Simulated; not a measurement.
# Sc2NO2: what a guessed cell relaxes into

The task: take a trial cell of Sc2NO2 to zero force and stress.

Program: an electronic-structure code. Level of theory: DFT PBE, scalar-relativistic, plane waves, PAW. These are calculated values, not measurements.

### Step 1. The starting structure

It takes space group I4/mmm (No. 139, tetragonal). The conventional cell has a = 3.745 Å, b = 3.745 Å, c = 8.890 Å, α = 90.00°, β = 90.00°, γ = 90.00°. Around Sc (site symmetry 4mm) lie 4 O at 2.16 Å and 1 Sc at 2.29 Å and 4 N at 2.89 Å. N (site symmetry 4/mmm) has 10 Sc at 2.89 to 3.30 Å and 8 O at 2.91 Å as nearest neighbours. O (site symmetry -4m2) has 4 Sc at 2.16 Å as nearest neighbours.

Coordinates:

```
CELL_PARAMETERS angstrom
-1.87266 1.87266 4.44500
1.87266 -1.87266 4.44500
1.87266 1.87266 -4.44500
ATOMIC_POSITIONS crystal
Sc 0.37100 0.37100 0.00000
Sc 0.62900 0.62900 0.00000
N 0.00000 0.00000 0.00000
O 0.75000 0.25000 0.50000
O 0.25000 0.75000 0.50000
```

Recipe of the guess: species swapped into a database cell of CeSi2Ni2 (I4/mmm, No. 139), with N on the Ce sites, Sc on the Si sites and O on the Ni sites. Its size is a rough estimate.

### Step 2. Probe: one point on a coarse mesh

Input file input.yaml:

```yaml
crystal:
  lattice:
    - [-1.8726587, 1.8726587, 4.44500026]
    - [1.8726587, -1.8726587, 4.44500026]
    - [1.8726587, 1.8726587, -4.44500026]
  atoms:
    - { symbol: Sc, position: [0.37099999, 0.37099999, 0.0] }
    - { symbol: Sc, position: [0.62900001, 0.62900001, 0.0] }
    - { symbol: "N", position: [0.0, 0.0, 0.0] }
    - { symbol: O, position: [0.75, 0.25, 0.5] }
    - { symbol: O, position: [0.25, 0.75, 0.5] }
basis:
  ecutwfc: 420
kpoints:
  mp_grid: { grid: [6, 6, 6] }
hamiltonian:
  xc: pbe
scf:
  occupations: { method: gaussian, width: 0.1 }
  lower_state_search: "off"
output:
  forces: true
  stress: true
  eigenvalues: true
```

Started as:

```bash
dft run input.yaml --threads 1 --pin off --max-ram 2560MiB --backend cpu --events-out ev --progress --plain --runs-dir out
```

The program printed (excerpt; [...] marks lines left out):

```text
[...]
SCF converged after 7 iterations
Free energy (F): -5792.111963 eV
[...]
E sigma→0 (E₀):  -5792.097574 eV
Entropy (-TS):   -0.028778 eV (-5.756 meV/atom)
Fermi energy:    9.286558 eV
[...]
--- Forces (eV/Å), atoms counted from 1 ---
  atom   1  Sc     0.00000000     0.00000000    -7.03880895
  atom   2  Sc     0.00000000     0.00000000     7.03880895
  atom   3  N     -0.00000000     0.00000000     0.00000000
  atom   4  O      0.00000000     0.00000000     0.00000000
  atom   5  O     -0.00000000     0.00000000     0.00000000
[...]
--- Stress (GPa, compression-positive) ---
      -29.943290      -0.000000       0.000000
       -0.000000     -29.943290      -0.000000
        0.000000       0.000000      24.165664
  P = ⅓ Tr σ = -11.9070 GPa (-119.070 kbar)
--- Band table (eV; the first three rows and the last of 30) ---
  k-point 0: bands = ["-40.4008", "-39.9487", "-20.1030", "-18.7059", "-18.7059", "-18.5169", "-18.5169", "-18.1595", "-8.5171", "-7.5266", "-2.4746", "4.6596", "4.9765", "4.9765", "5.6506", "7.0252", "7.0252", "9.0581", "9.0581", "9.8877", "10.1365", "11.6374", "12.1840", "12.1840", "12.9418"]
[...]
```

It took 1 s on 1 thread of AMD EPYC 9R45 (Zen 5), shared host; peak memory 0.42 GiB.

Read-out: pressure -11.9 GPa, largest force 7.04 eV/Å, gap on this mesh none (metal). A cheap, loose relaxation comes first.

### Step 3. Spin check on a coarse mesh

input.yaml: that of step 2 with these lines changed.

```diff
@@ -8,5 +8,5 @@
     - { symbol: Sc, position: [0.62900001, 0.62900001, 0.0] }
-    - { symbol: "N", position: [0.0, 0.0, 0.0] }
-    - { symbol: O, position: [0.75, 0.25, 0.5] }
-    - { symbol: O, position: [0.25, 0.75, 0.5] }
+    - { symbol: "N", position: [0.0, 0.0, 0.0], spin: 1.0 }
+    - { symbol: O, position: [0.75, 0.25, 0.5], spin: 1.0 }
+    - { symbol: O, position: [0.25, 0.75, 0.5], spin: 1.0 }
 basis:
@@ -24 +24,4 @@
   eigenvalues: true
+  populations: true
+magnetization:
+  spin_polarized: true
```

Started as:

```bash
dft run input.yaml --threads 1 --pin off --max-ram 2560MiB --backend cpu --events-out ev --progress --plain --runs-dir out
```

The program printed (excerpt; [...] marks lines left out):

```text
[...]
SCF converged after 16 iterations
Magnetization: 1.0000 μB (20.0000 up, 19.0000 down)
Absolute magnetization: 1.2579 μB (∫|ρ↑−ρ↓|, with the PAW one-centre terms)
Spin contamination: 0.0187 ħ² per cell (⟨S²⟩ above its minimum at these occupations)
[...]
        0.000000     -29.242417       0.000000
        0.000000       0.000000      25.423359
  P = ⅓ Tr σ = -11.0205 GPa (-110.205 kbar)
--- Band table (eV; the first three rows and the last of 60) ---
[... band rows left out ...]
[...]
--- Löwdin populations: 5 sites ---
  site symbol       q [e]    m [muB]
     0     Sc      9.9686    -0.0657
     1     Sc      9.9686    -0.0657
     2      N      5.6645     1.0230
     3      O      6.6300     0.0590
     4      O      6.6300     0.0590
  spilling = 0.003544 (of n_electrons = 39.000000)
```

Run time: 3.3 s. Hardware: 1 thread of AMD EPYC 9R45 (Zen 5), shared host; peak memory 0.47 GiB.

By site:

```tsv
atom	moment in the atom's sphere (μB)	Löwdin electrons
Sc1	-0.03	9.97
Sc2	-0.03	9.97
N3	0.93	5.66
O4	0.06	6.63
O5	0.06	6.63
```

The same cell is solved with trial moments on N and O. The largest site moment that stays is 0.93 μB and the cell's total 1.00 μB. The workflow keeps spin only above 0.25 μB on a site, so spin is kept from here on.

### Step 4. A loose first relaxation

input.yaml: that of step 3 with these lines changed.

```diff
@@ -27 +27,6 @@
   spin_polarized: true
+relax:
+  adjacent_minimum: "off"
+  f_tol: 0.04
+  max_steps: 70
+  cell: { stress_tol: 0.4 }
```

Started as:

```bash
dft run input.yaml --threads 1 --pin off --max-ram 2560MiB --backend cpu --events-out ev --progress --plain --runs-dir out
```

The program printed:

```text
Warning: RAYON_NUM_THREADS=1 ignored (pool sized by the plan → 1); use --threads N
Engine: dft, x86_64-unknown-linux-gnu
Pseudopotentials: kind: paw
Pseudopotential: Sc, paw, valence charge 11, recommended cutoff 420 eV (normal), Sc.paw
Pseudopotential: N, paw, valence charge 5, recommended cutoff 420 eV (normal), N.paw
Pseudopotential: O, paw, valence charge 6, recommended cutoff 420 eV (normal), O.paw
Functional definition: PBE
  parameter kappa = 0.804
  parameter beta = 0.06672455060314922
  exchange = pbe_x(kappa = kappa, mu = beta*pi^2/3)
  correlation = pbe_c(beta = beta)
Crystal: 5 atoms, lattice volume = 62.352 Å³
Basis set: ecut = 420 eV, 1235 PW (Γ), exchange–correlation on 72×72×72 points (8 copies of the dense FFT grid, shifted against one another)
Bands: 26, of which v1, the nominal top of the filled ones, is band 20 counted from 1 (19 counted from 0)
Symmetry: 16 space group operations
Space group: I4/mmm (ITA 139), of the structure as read, at distance tolerance 4.0e-5 Å
Magnetic group: BNS 139.531 (UNI 1191), of the structure as read, at distance tolerance 4.0e-5 Å
k-points: 30 of 216
Non-local potential: Sc, projectors of the file, l = 0: 3, l = 1: 2, l = 2: 3, l = 3: 1
Non-local potential: N, projectors of the file, l = 0: 2, l = 1: 2, l = 2: 1
Non-local potential: O, projectors of the file, l = 0: 2, l = 1: 2, l = 2: 1
PAW form: soft (Blöchl's): semilocal exchange-correlation on the pseudo side does not see the compensation charge
PAW one-centre angular grid: Sc, 590 points (default); XC on 64 Gauss nodes
PAW one-centre angular grid: N, 110 points (default); XC on 64 Gauss nodes
PAW one-centre angular grid: O, 110 points (default); XC on 64 Gauss nodes
Initial density: superposition of atomic densities (chi_scale 0.1, normalization cell, long waves kept (reshape's long-wave potential 0.02 eV rms))
Starting moments: Σ|m| = 3 μB on 3 of 5 sites
Initial wavefunctions: pseudopotential atomic-orbital guess
Functional: x = pbe(κ = 0.804, μ = 0.2195149727645171), c = pbe(β = 0.06672455060314922)
SCF iter   1: F=—  HF=-5792.622389 eV  |F-HF|=—  |Δ(HF+E_count)|=         —  Δρ=7.65e-2 (↑7.65e-2 ↓5.95e-2)  dr2=1.19e1  dr2_m=8.09e-1  M=1.137 μB ∫|m|=1.807 μB  β_m=0.30  ethr=3.10e-3  ⟨swp⟩=4.3  Hψ=6123  notcnv=0
preconditioner: auto → Kerker (q_TF=auto, 2.523 Å⁻¹)  [metal: Δε(μ)=0.004 eV  Ē_g=7.865 eV  σ=0.100 eV  W_gap=0.03  n_scr=14 (ndim 8)  ℏωp=22.6 eV  f_vac=0.000  D(μ)=5.84/eV (n_scr^D=76)]
spin=Collinear: Kerker preconditioning applied to the charge; magnetization (m = ρ↑ − ρ↓) channel mixes plain (no charge-response kernel on spin).
SCF iter   2: F=—  HF=-5792.044531 eV  |F-HF|=—  |Δ(HF+E_count)|=   5.78e-1  Δρ=4.62e-2 (↑3.50e-2 ↓4.62e-2)  dr2=9.50e-1  dr2_m=7.22e-1  M=1.000 μB ∫|m|=1.706 μB  β_m=0.30  ethr=3.10e-3  ⟨swp⟩=2.7  Hψ=3167  notcnv=0  defer=81
preconditioner: auto → none  [insulator: Δε(μ)=0.140 eV  Ē_g=8.672 eV  σ=0.100 eV  W_gap=0.62  n_scr=14 (ndim 8)  ℏωp=22.6 eV  f_vac=0.000  D(μ)=0.14/eV (n_scr^D=0)  ε∞_Penn≈7.8]
SCF iter   3: F=—  HF=-5792.166441 eV  |F-HF|=—  |Δ(HF+E_count)|=   1.22e-1  Δρ=3.32e-2 (↑2.47e-2 ↓3.32e-2)  dr2=2.15e-1  dr2_m=4.23e-1  M=1.000 μB ∫|m|=1.636 μB  β_m=0.30  ethr=2.44e-3  ⟨swp⟩=2.0  Hψ=2356  notcnv=0  defer=88
SCF iter   4: F=—  HF=-5792.326578 eV  |F-HF|=—  |Δ(HF+E_count)|=   1.60e-1  Δρ=2.42e-2 (↑2.42e-2 ↓1.92e-2)  dr2=7.70e-2  dr2_m=2.42e-1  M=1.000 μB ∫|m|=1.573 μB  β_m=0.30  ethr=5.52e-4  ⟨swp⟩=2.4  Hψ=2798  notcnv=0  defer=110
SCF iter   5: F=—  HF=-5792.411960 eV  |F-HF|=—  |Δ(HF+E_count)|=   8.54e-2  Δρ=1.70e-2 (↑1.70e-2 ↓1.58e-2)  dr2=2.08e-2  dr2_m=1.48e-1  M=1.000 μB ∫|m|=1.516 μB  β_m=0.30  ethr=1.97e-4  ⟨swp⟩=2.0  Hψ=2448  notcnv=0  defer=109
SCF iter   6: F=—  HF=-5792.457850 eV  |F-HF|=—  |Δ(HF+E_count)|=   4.59e-2  Δρ=1.26e-2 (↑1.25e-2 ↓1.26e-2)  dr2=6.32e-4  dr2_m=8.98e-2  M=1.000 μB ∫|m|=1.464 μB  β_m=0.30  ethr=5.35e-5  ⟨swp⟩=2.0  Hψ=2176  notcnv=0  defer=109
SCF iter   7: F=—  HF=-5792.482258 eV  |F-HF|=—  |Δ(HF+E_count)|=   2.44e-2  Δρ=9.79e-3 (↑9.67e-3 ↓9.79e-3)  dr2=1.56e-4  dr2_m=5.41e-2  M=1.000 μB ∫|m|=1.428 μB  β_m=0.30  ethr=1.62e-6  ⟨swp⟩=2.0  Hψ=2396  notcnv=0  defer=109
Mixer restart at iter 7: flushing history
spin-set hold released at iteration 7 (site moments contracting): the magnetisation degrees of freedom join the quasi-Newton model from the next iteration; the mixer history was flushed
SCF iter   8: F=—  HF=-5792.496770 eV  |F-HF|=—  |Δ(HF+E_count)|=   1.45e-2  Δρ=7.58e-3 (↑7.58e-3 ↓7.57e-3)  dr2=7.58e-5  dr2_m=3.28e-2  M=1.000 μB ∫|m|=1.398 μB  β_m=0.62  ethr=3.99e-7  ⟨swp⟩=2.1  Hψ=2200  notcnv=0  defer=109
SCF iter   9: F=—  HF=-5792.521656 eV  |F-HF|=—  |Δ(HF+E_count)|=   2.49e-2  Δρ=2.87e-3 (↑1.70e-3 ↓2.87e-3)  dr2=1.73e-2  dr2_m=4.73e-4  M=1.000 μB ∫|m|=1.284 μB  β_m=0.45  ethr=1.94e-7  ⟨swp⟩=3.4  Hψ=3454  notcnv=0  defer=108
SCF iter  10: F=—  HF=-5792.518927 eV  |F-HF|=—  |Δ(HF+E_count)|=   2.73e-3  Δρ=8.16e-4 (↑8.16e-4 ↓5.70e-4)  dr2=9.17e-5  dr2_m=2.69e-4  M=1.000 μB ∫|m|=1.282 μB  β_m=0.72  ethr=1.94e-7  ⟨swp⟩=2.9  Hψ=3179  notcnv=0  defer=108
SCF iter  11: F=—  HF=-5792.519197 eV  |F-HF|=—  |Δ(HF+E_count)|=   2.70e-4  Δρ=3.12e-4 (↑3.12e-4 ↓2.83e-4)  dr2=1.40e-6  dr2_m=5.04e-5  M=1.000 μB ∫|m|=1.270 μB  β_m=0.86  ethr=1.94e-7  ⟨swp⟩=2.0  Hψ=2305  notcnv=0  defer=108
SCF iter  12: F=—  HF=-5792.519173 eV  |F-HF|=—  |Δ(HF+E_count)|=   2.38e-5  Δρ=1.08e-4 (↑7.81e-5 ↓1.08e-4)  dr2=1.25e-5  dr2_m=2.67e-6  M=1.000 μB ∫|m|=1.261 μB  β_m=0.93  ethr=3.59e-9  ⟨swp⟩=3.1  Hψ=3021  notcnv=0  defer=108
SCF iter  13: F=—  HF=-5792.519187 eV  |F-HF|=—  |Δ(HF+E_count)|=   1.42e-5  Δρ=1.78e-4 (↑1.78e-4 ↓1.53e-4)  dr2=7.36e-5  dr2_m=9.18e-7  M=1.000 μB ∫|m|=1.259 μB  β_m=0.63  ethr=3.59e-9  ⟨swp⟩=3.0  Hψ=3033  notcnv=0  defer=108  recentre
SCF iter  14: F=—  HF=-5792.519174 eV  |F-HF|=—  |Δ(HF+E_count)|=   1.30e-5  Δρ=2.24e-5 (↑1.29e-5 ↓2.24e-5)  dr2=5.72e-8  dr2_m=1.74e-7  M=1.000 μB ∫|m|=1.258 μB  β_m=0.82  ethr=3.59e-9  ⟨swp⟩=2.6  Hψ=2950  notcnv=0  defer=108
iter 15 did not close the SCF: its close was put off for a magnetic moment that had not settled (scf_convergence_deferred on its scf_iter line)
SCF iter  15: F=-5792.519175 eV  HF=-5792.519175 eV  |F-HF|=1.45e-8  |Δ(HF+E_count)|=   2.10e-7  Δρ=4.24e-6 (↑4.24e-6 ↓3.04e-6)  dr2=2.11e-8  dr2_m=3.61e-9  M=1.000 μB ∫|m|=1.258 μB  β_m=0.75  ethr=1.47e-10  ⟨swp⟩=9.1  Hψ=6260  notcnv=0
SCF iter  16: F=-5792.519175 eV  HF=-5792.519175 eV  |F-HF|=7.50e-10  |Δ(HF+E_count)|=   2.74e-9  Δρ=9.91e-7 (↑9.91e-7 ↓8.44e-7)  dr2=1.17e-9  dr2_m=1.63e-10  M=1.000 μB ∫|m|=1.258 μB  ethr=5.41e-11  ⟨swp⟩=1.0  Hψ=4298  notcnv=0
SCF 1 converged in 16 iterations: F = -5792.519175 eV  dr2 = 1.17e-9
relax step   1: F+E_penalty+E_count = -5792.51917457 eV  Δ(F+E_penalty+E_count) = +0.000e0 eV  max|allowed force component| = 7.036e0 eV/Å  Δτ_max = 0.0000 Å  P = -11.020 GPa  Ω = 62.352 Å³  (16 SCF iters, dr2 threshold 1.00e-7 eV, accepted)
[... from here on, the SCF cycles and remarks between the steps are left out ...]
relax step   2: F+E_penalty+E_count = -5794.65904210 eV  Δ(F+E_penalty+E_count) = -2.140e0 eV  max|allowed force component| = 2.187e0 eV/Å  Δτ_max = 0.1066 Å  P = +1.516 GPa  Ω = 59.541 Å³  energy of the carried Pulay correction = +9.764e-3 eV  (10 SCF iters, dr2 threshold 5.00e-7 eV, accepted)
relax step   3: F+E_penalty+E_count = -5795.08232901 eV  Δ(F+E_penalty+E_count) = -4.233e-1 eV  max|allowed force component| = 4.794e-2 eV/Å  Δτ_max = 0.0498 Å  P = +4.393 GPa  Ω = 60.451 Å³  energy of the carried Pulay correction = +6.554e-3 eV  (9 SCF iters, dr2 threshold 5.00e-7 eV, accepted)
relax step   4: F+E_penalty+E_count = -5795.15610789 eV  Δ(F+E_penalty+E_count) = -7.378e-2 eV  max|allowed force component| = 2.019e-1 eV/Å  Δτ_max = 0.0024 Å  P = -0.816 GPa  Ω = 62.695 Å³  energy of the carried Pulay correction = -1.162e-3 eV  (8 SCF iters, dr2 threshold 5.00e-7 eV, accepted)
relax step   5: F+E_penalty+E_count = -5795.15957637 eV  Δ(F+E_penalty+E_count) = -3.468e-3 eV  max|allowed force component| = 4.173e-2 eV/Å  Δτ_max = 0.0043 Å  P = -0.050 GPa  Ω = 62.532 Å³  energy of the carried Pulay correction = -6.095e-4 eV  (8 SCF iters, dr2 threshold 5.00e-7 eV, accepted)
relax step   6: F+E_penalty+E_count = -5795.16008316 eV  Δ(F+E_penalty+E_count) = -5.068e-4 eV  max|allowed force component| = 2.419e-2 eV/Å  Δτ_max = 0.0016 Å  P = -0.005 GPa  Ω = 62.551 Å³  energy of the carried Pulay correction = -6.754e-4 eV  (9 SCF iters, dr2 threshold 1.09e-7 eV, accepted)
relax step   7: F+E_penalty+E_count = -5795.22652127 eV  Δ(F+E_penalty+E_count) = -6.644e-2 eV  max|allowed force component| = 5.813e-2 eV/Å  Δτ_max = 0.0000 Å  P = +1.103 GPa  Ω = 62.551 Å³  stress off target by 3.83e0 GPa  SCF on the basis re-selected at this cell (its energy is not comparable with the rows above)  (10 SCF iters)
relax step   8: F+E_penalty+E_count = -5795.22491211 eV  Δ(F+E_penalty+E_count) = +1.609e-3 eV  max|allowed force component| = 5.748e-1 eV/Å  Δτ_max = 0.0204 Å  P = +2.350 GPa  Ω = 63.300 Å³  energy of the carried Pulay correction = -2.150e-3 eV  (9 SCF iters, dr2 threshold 5.00e-7 eV, accepted)
relax step   9: F+E_penalty+E_count = -5795.25009113 eV  Δ(F+E_penalty+E_count) = -2.518e-2 eV  max|allowed force component| = 1.146e-1 eV/Å  Δτ_max = 0.0149 Å  P = -0.047 GPa  Ω = 63.400 Å³  energy of the carried Pulay correction = -2.782e-3 eV  (7 SCF iters, dr2 threshold 5.00e-7 eV, accepted)
relax step  10: F+E_penalty+E_count = -5795.25117003 eV  Δ(F+E_penalty+E_count) = -1.079e-3 eV  max|allowed force component| = 2.112e-3 eV/Å  Δτ_max = 0.0032 Å  P = +0.010 GPa  Ω = 63.605 Å³  energy of the carried Pulay correction = -3.462e-3 eV  (6 SCF iters, dr2 threshold 5.00e-7 eV, accepted)
relax step  11: F+E_penalty+E_count = -5795.25145417 eV  Δ(F+E_penalty+E_count) = -2.841e-4 eV  max|allowed force component| = 3.432e-3 eV/Å  Δτ_max = 0.0006 Å  P = -0.002 GPa  Ω = 63.601 Å³  energy of the carried Pulay correction = -3.475e-3 eV  (5 SCF iters, dr2 threshold 4.87e-7 eV, accepted)
relax step  12: F+E_penalty+E_count = -5795.25610396 eV  Δ(F+E_penalty+E_count) = -4.650e-3 eV  max|allowed force component| = 3.432e-3 eV/Å  Δτ_max = 0.0000 Å  P = +0.034 GPa  Ω = 63.601 Å³  stress off target by 2.35e-1 GPa  SCF on the basis re-selected at this cell (its energy is not comparable with the rows above)  (6 SCF iters)
basis re-selected at this cell: Δ(F+E_penalty+E_count) = -4.650e-3 eV, ΔP = +0.036 GPa vs the last step (what re-selecting the basis moved, of the pressure what is left beyond the Pulay correction that the steps carried, after the strain that the cell walked since its last selection, with what the two solves' SCF thresholds leave and, on support functions, any second-order correction that the steps lacked; it is no measure of the basis error at this ecutwfc). This SCF's stress stands 2.35e-1 GPa from its target on what of the cell is left free (relax.cell.stress_tol is 4.00e-1 GPa) and its largest allowed force component is 3.43e-3 eV/Å (relax.f_tol is 4.00e-2 eV/Å): within both
SCF converged after 6 iterations
Magnetization: 1.0000 μB (20.0000 up, 19.0000 down)
Absolute magnetization: 1.1634 μB (∫|ρ↑−ρ↓|, with the PAW one-centre terms)
Spin contamination: 0.0221 ħ² per cell (⟨S²⟩ above its minimum at these occupations)
Per-site moments (μB) at R_I (Å): [(-0.01163168193032257, 0.8416671698353588), (-0.011631681930322501, 0.8416671698353594), (0.9423667260126775, 1.2020269210398804), (0.03408667228481902, 0.8416671698353588), (0.03408667228481907, 0.8416671698353589)]
Free energy (F): -5795.256104 eV
Harris-Foulkes:  -5795.256104 eV  (|F-HF|=1.10e-9)
Internal energy: -5795.242329 eV  (E = F + TS)
E sigma→0 (E₀):  -5795.249216 eV
Entropy (-TS):   -0.013775 eV (-2.755 meV/atom)
Fermi energy:    9.350827 eV
--- Per-component energies (eV) ---
  E_band       = -317.407605
  E_kinetic    = 1002.987605
  E_local      = -2717.391338  (includes V_loc(G=0)·N_el)
  E_nonlocal   = 301.008071
  E_hartree    = 969.985251
  E_xc         = -418.281636
  E_vxc        = -525.562606  (∫ρ·V_xc dr)
  E_paw        = -2351.557477  (= ΣΔE_a)
  E_vpaw       = -318.423922  (= ΣTr[D̂ρ^β])
  E_aug_tail   = 0.005020  (compensation charges beyond the density's cutoff)
  E_ewald      = -2581.997825
  E_smearing   = -0.013775  (= −TS)
  E_closure    = -0.000000  (closes the sum)
  Σ components = -5795.256104   (vs F -5795.256104, Δ=0.00e0)
--- Forces (eV/Å), atoms counted from 1 ---
  atom   1  Sc    -0.00000000    -0.00000000    -0.00343198
  atom   2  Sc     0.00000000     0.00000000     0.00343198
  atom   3  N     -0.00000000     0.00000000     0.00000000
  atom   4  O     -0.00000000     0.00000000    -0.00000000
  atom   5  O      0.00000000    -0.00000000     0.00000000
  max |Σ_I F_I| component: 1.73e-18 eV/Å
--- Stress (GPa, compression-positive) ---
       -0.066326      -0.000000      -0.000000
       -0.000000      -0.066326       0.000000
       -0.000000       0.000000       0.234841
  P = ⅓ Tr σ = 0.0341 GPa (0.341 kbar)
--- Band table (eV; the first three rows and the last of 60) ---
  k-point 0 ↑: bands = ["-39.8287", "-39.7489", "-18.9043", "-18.4212", "-18.4212", "-18.3209", "-18.2944", "-18.2944", "-9.3274", "-8.2514", "-3.2658", "3.4473", "3.8478", "3.8478", "4.7874", "6.9785", "6.9785", "8.4314", "8.8239", "8.8239", "10.9162", "12.2489", "13.0722", "13.2497", "13.4257", "13.8624"]
[... 3 lines left out ...]
--- Relaxed structure (10 steps of the walk, 10 accepted, 2 SCFs on fresh bases) ---
  F+E_penalty+E_count = -5795.25610396 eV   max|allowed force component| = 3.432e-3 eV/Å   (the final SCF, on the basis selected at the relaxed cell)
  cell:  # Å, volume = 63.6006 Å³
    - [-1.7407604191569235, 1.7407604191569233, 5.247143482939838]
    - [1.7407604191569235, -1.7407604191569233, 5.247143482939838]
    - [1.7407604191569235, 1.7407604191569233, -5.247143482939838]
  atoms:
    - { symbol: Sc, position: [0.3514292747806926, 0.3514292747806926, 1.3122654158942135e-33] }
    - { symbol: Sc, position: [0.6485707252193074, 0.6485707252193074, 1.4161731253920855e-33] }
    - { symbol: N, position: [-2.463541350187368e-19, -2.46354135018737e-19, -4.431963151691091e-34] }
    - { symbol: O, position: [0.75, 0.24999999999999997, 0.4999999999999999] }
    - { symbol: O, position: [0.24999999999999997, 0.75, 0.49999999999999994] }
--- Löwdin populations: 5 sites ---
  site symbol       q [e]    m [muB]
     0     Sc      9.9118    -0.0423
     1     Sc      9.9118    -0.0423
     2      N      5.8037     1.0294
     3      O      6.6133     0.0330
     4      O      6.6133     0.0330
  spilling = 0.003748 (of n_electrons = 39.000000)
```

Run time: 28 s. Hardware: 1 thread of AMD EPYC 9R45 (Zen 5), shared host; peak memory 0.5 GiB.

Relaxation path:

```
step  energy from step 1 (eV/cell)  largest force component (eV/Å)  pressure (GPa)  volume (Å³)
   1                        0.0000                          7.0364          -11.02        62.35
   2                       -2.1399                          2.1867            1.52        59.54
   3                       -2.5632                          0.0479            4.39        60.45
   4                       -2.6369                          0.2019           -0.82        62.69
   5                       -2.6404                          0.0417           -0.05        62.53
   6                       -2.6409                          0.0242           -0.01        62.55
   7                       -2.7073                          0.0581            1.10        62.55
   8                       -2.7057                          0.5748            2.35        63.30
   9                       -2.7309                          0.1146           -0.05        63.40
  10                       -2.7320                          0.0021            0.01        63.60
  11                       -2.7323                          0.0034            0.00        63.60
  12                       -2.7369                          0.0034            0.03        63.60
```

Step 1 is the start. Steps 7, 12 each repeat the geometry before them on a plane-wave basis chosen anew, so the energy can jump there without any move. The walk judges its steps with a correction for the finite basis (Pulay term) that this column leaves out, so accepted steps can climb here and lower ones be refused.

Lengths and angles in the start's conventional setting:

|  | before | after | change |
| --- | --- | --- | --- |
| a (Å) | 3.745 | 3.482 | -7.0 % |
| b (Å) | 3.745 | 3.482 | -7.0 % |
| c (Å) | 8.890 | 10.494 | +18.0 % |
| volume (Å³/atom) | 12.47 | 12.72 | +2.0 % |
| shortest distance (Å) | 2.160 | 2.040 | -5.5 % |
| space group (0.01 Å) | I4/mmm | I4/mmm | same |

Forces and stress were held to the start's 16 operations: a distortion of lower symmetry was not tested.

Site by site:

```tsv
atom	moment in the atom's sphere (μB)	Löwdin electrons
Sc1	-0.01	9.91
Sc2	-0.01	9.91
N3	0.94	5.80
O4	0.03	6.61
O5	0.03	6.61
```

(Continued in part 2 of 2.)
